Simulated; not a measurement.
# RbSe: the cost of one run

Program: an electronic-structure code through its Python package. Level of theory: Hartree-Fock/def2-SVP. These are calculated values, not measurements.

**1. The structure**

Bond lengths: Rb1–Se2 3.275 Å.

The script holds or builds the structure itself.

**2. The script**

File rbse_states.py:

```python
from dataclasses import dataclass

import dft as az
from ase import Atoms
import numpy as np


@dataclass(frozen=True)
class Settings:
    basis: str = "def2-SVP"
    xc: str = "hf"
    net_charge: int = 1


cfg = Settings()


def main() -> None:
    atoms = Atoms(["Rb", "Se"], positions=[
        [0.0, 0.0, 0.0],
        [0.0, 0.0, 3.275],
    ])
    molecule = az.Crystal.molecule_from_ase(atoms)
    symbols = [site.symbol for site in molecule.cartesian_sites]

    start = np.array([site.position_ang for site in molecule.cartesian_sites])
    for factor in [1.0, 1.3]:
        xyz = (start - start.mean(axis=0)) * factor
        scaled = az.Crystal.molecule()
        for symbol, place in zip(symbols, xyz):
            scaled = scaled.atom(symbol, place.tolist())
        calc = (
            scaled.calculation()
            .basis(gaussian=cfg.basis)
            .functional(cfg.xc)
            .charge(cfg.net_charge)
            .spin("collinear", total=2)
        )
        for search in ("off", "standard"):
            try:
                report = calc.scf(lower_state_search=search).run().report
            except az.DftError as error:
                print(f"x{factor} search {search}: {type(error).__name__}")
                continue
            state = report["mean_field"]["state"]
            print(f"all distances x{factor}, search {search:8s} E = {report['free_energy_ev']:.5f} eV  <S^2> = {abs(state['spin_squared']):.3f}  other states met: {len(report['mean_field']['others'])}")


if __name__ == "__main__":
    main()
```

**3. The calls as engine input**

The package turns the script's settings into the engine's input (first run):

```yaml
crystal:
  periodic: [false, false, false]
  atoms:
    - { symbol: Rb, position_ang: [0.0, 0.0, -1.6375] }
    - { symbol: Se, position_ang: [0.0, 0.0, 1.6375] }
basis:
  gaussian:
    orbitals: def2-SVP
hamiltonian:
  xc: hf
magnetization:
  spin_polarized: true
  initial_magnetization: 2.0
total_charge: 1.0
scf:
  lower_state_search: "off"
```

**4. Running it**

On the command line:

```
$ python rbse_states.py
```

Q: Estimate wall time and peak memory on 1 thread of Arm Neoverse V1, shared host.

About 3.9 s, with a peak of 0.19 GiB.
